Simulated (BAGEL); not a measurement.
# ZnNH2 (SMILES [NH2][Zn]) at UHF/def2-SVPD (density fitting with qzvpp-jkfit)

Aim: the vertical ionisation energy of ZnNH2 at UHF/def2-SVPD (density fitting with qzvpp-jkfit), from 2 runs. 

The results are computed with BAGEL 1.2.2.

5 further runs of the same task are left out: 4 that didn't finish, 1 set aside as unsound or not needed.

## Step 1: The molecule

ZnNH2: 4 atoms, total charge 0, spin state doublet. As SMILES, `[NH2][Zn]`. The shape is that of a PBE0-D4/def2-TZVP optimisation.

Bond lengths: N1–Zn2 1.893 Å, N1–H3 1.017 Å, N1–H4 1.017 Å. Angles: Zn2–N1–H3 111.1°, Zn2–N1–H4 111.1°, H3–N1–H4 106.0°.

## Step 2: The energy at UHF/def2-SVPD (density fitting with qzvpp-jkfit)

File input.json:

```json
{ "bagel" : [

{
  "title" : "molecule",
  "basis" : "def2-svpd.json",
  "df_basis" : "qzvpp-jkfit",
  "angstrom" : "true",
  "geometry" : [
    { "atom" : "N", "xyz" : [   -0.287500,    0.194300,    0.090800 ] },
    { "atom" : "Zn", "xyz" : [    1.472700,   -0.164600,    0.686900 ] },
    { "atom" : "H", "xyz" : [   -0.844000,   -0.656000,    0.057600 ] },
    { "atom" : "H", "xyz" : [   -0.285700,    0.565800,   -0.855600 ] }
  ]
},
{
  "title" : "uhf",
  "nopen" : 1
},
{
  "title" : "print",
  "file" : "orbitals.molden",
  "orbitals" : "true"
}

]}
```

The basis set def2-SVPD is read from a file made from the Basis Set Exchange's data (not shown).

The run is started by

```bash
$ BAGEL_NUM_THREADS=1 BAGEL input.json > input.out
```

The log of the run:

```text
* using 1 threads per process

  ===============================================================
  ===============================================================

  *** Geometry ***

  { "atom" : "N", "xyz" : [     -0.543296,      0.367174,      0.171587 ] },
  { "atom" : "Zn", "xyz" : [      2.783000,     -0.311049,      1.298053 ] },
  { "atom" : "H", "xyz" : [     -1.594929,     -1.239660,      0.108848 ] },
  { "atom" : "H", "xyz" : [     -0.539895,      1.069207,     -1.616850 ] },

  Number of auxiliary basis functions:      377

  Since a DF basis is specified, we compute 2- and 3-index integrals:
    o Being stored without compression. Storage requirement is 0.015 GB

  Number of basis functions:       70
  Number of electrons      :       39

    * METHOD: MOLECULE                             0.10

  *** Open-shell HF ***

  === Nuclear Repulsion ===
    79.2819132219

      * DIIS with orbital gradients will be used.

  === UHF iteration (def2-svpd.json) ===
      0      -1832.91239461          0.05145846           0.05
      1      -1833.00264588          0.04404710           0.05
      2      -1833.05534221          0.03126050           0.05
      3      -1833.11057028          0.00142433           0.05
      4      -1833.11160200          0.00074197           0.05
      5      -1833.11181239          0.00030882           0.05
      6      -1833.11187868          0.00010575           0.05
      7      -1833.11189344          0.00005425           0.05
      8      -1833.11189952          0.00002434           0.05
      9      -1833.11190089          0.00001553           0.05
     10      -1833.11190158          0.00000623           0.05
     11      -1833.11190170          0.00000236           0.05
     12      -1833.11190175          0.00000131           0.05
     13      -1833.11190176          0.00000086           0.05
     14      -1833.11190178          0.00000050           0.05
     15      -1833.11190178          0.00000026           0.05
     16      -1833.11190178          0.00000019           0.05
     17      -1833.11190178          0.00000011           0.05
     18      -1833.11190178          0.00000007           0.05
     19      -1833.11190178          0.00000004           0.05
     20      -1833.11190178          0.00000002           0.05
     21      -1833.11190178          0.00000001           0.05
     22      -1833.11190178          0.00000001           0.05
    * SCF iteration converged.

    * S^2 (UHF) is 0.7585

    * Permanent dipole moment:
           (   -0.458875,     0.349571,     0.187112) a.u.

    * METHOD: UHF                                  1.29

    * METHOD: PRINT                                0.01

  ===============================================================
```

Wall time 1.6 s (1 thread of Arm Neoverse V2, shared host); peak memory 0.081 GiB.

## Step 3: The singlet cation at the same level

File hf.json:

```json
{ "bagel": [

{
  "title": "molecule",
  "basis": "def2-svpd.json",
  "df_basis": "qzvpp-jkfit",
  "angstrom": "true",
  "geometry": [
    { "atom": "N", "xyz": [      -0.287500,       0.194300,       0.090800 ] },
    { "atom": "Zn", "xyz": [       1.472700,      -0.164600,       0.686900 ] },
    { "atom": "H", "xyz": [      -0.844000,      -0.656000,       0.057600 ] },
    { "atom": "H", "xyz": [      -0.285700,       0.565800,      -0.855600 ] }
  ]
},

{ "title": "hf", "charge": 1 },

{ "title": "print", "file": "orbitals.molden", "orbitals": "true" }

]}
```

The basis set def2-SVPD is read from a file made from the Basis Set Exchange's data (not shown).

The run is started by

```bash
$ BAGEL_NUM_THREADS=1 BAGEL hf.json > hf.out
```

The log of the run:

```text
* using 1 threads per process

  ===============================================================
  ===============================================================

  *** Geometry ***

  { "atom" : "N", "xyz" : [     -0.543296,      0.367174,      0.171587 ] },
  { "atom" : "Zn", "xyz" : [      2.783000,     -0.311049,      1.298053 ] },
  { "atom" : "H", "xyz" : [     -1.594929,     -1.239660,      0.108848 ] },
  { "atom" : "H", "xyz" : [     -0.539895,      1.069207,     -1.616850 ] },

  Number of auxiliary basis functions:      377

  Since a DF basis is specified, we compute 2- and 3-index integrals:
    o Being stored without compression. Storage requirement is 0.015 GB

  Number of basis functions:       70
  Number of electrons      :       39

    * METHOD: MOLECULE                             0.10

  *** RHF ***

  === Nuclear Repulsion ===
    79.2819132219

      * DIIS with orbital gradients will be used.

  === RHF iteration (def2-svpd.json) ===
      0      -1832.69207290          0.02365263           0.03
      1      -1832.74568044          0.02111919           0.02
      2      -1832.83644364          0.00148445           0.02
      3      -1832.83742697          0.00043364           0.02
      4      -1832.83750694          0.00019314           0.02
      5      -1832.83752273          0.00007404           0.02
      6      -1832.83752713          0.00003514           0.02
      7      -1832.83752892          0.00001459           0.02
      8      -1832.83752930          0.00000396           0.02
      9      -1832.83752932          0.00000213           0.02
     10      -1832.83752933          0.00000069           0.02
     11      -1832.83752933          0.00000020           0.02
     12      -1832.83752933          0.00000006           0.02
     13      -1832.83752933          0.00000003           0.02
     14      -1832.83752933          0.00000001           0.03
     15      -1832.83752933          0.00000000           0.02
    * SCF iteration converged.

    * Permanent dipole moment:
           (   -1.559439,     0.511369,    -0.269434) a.u.

    * METHOD: HF                                   0.51

    * METHOD: PRINT                                0.01

  ===============================================================
```

It took 0.78 s on 1 thread of Arm Neoverse V2, shared host; peak memory 0.081 GiB.

## Step 4: Results

Level: UHF/def2-SVPD (density fitting with qzvpp-jkfit).

```
                                          quantity           value
                       doublet ZnNH2: total energy  -1833.11190 Eh
                      doublet ZnNH2: dipole moment          1.54 D
                               doublet ZnNH2: ⟨S²⟩           0.758
                      singlet cation: total energy  -1832.83753 Eh
                       singlet cation: HOMO energy       -16.02 eV
                       singlet cation: LUMO energy        -7.04 eV
                     singlet cation: HOMO–LUMO gap         8.97 eV
vertical ionisation energy (to the singlet cation)        7.466 eV
```

In words: Removing an electron at fixed nuclei costs 7.47 eV (172 kcal/mol). Only the singlet of the ionised species was computed; a triplet could lie lower.
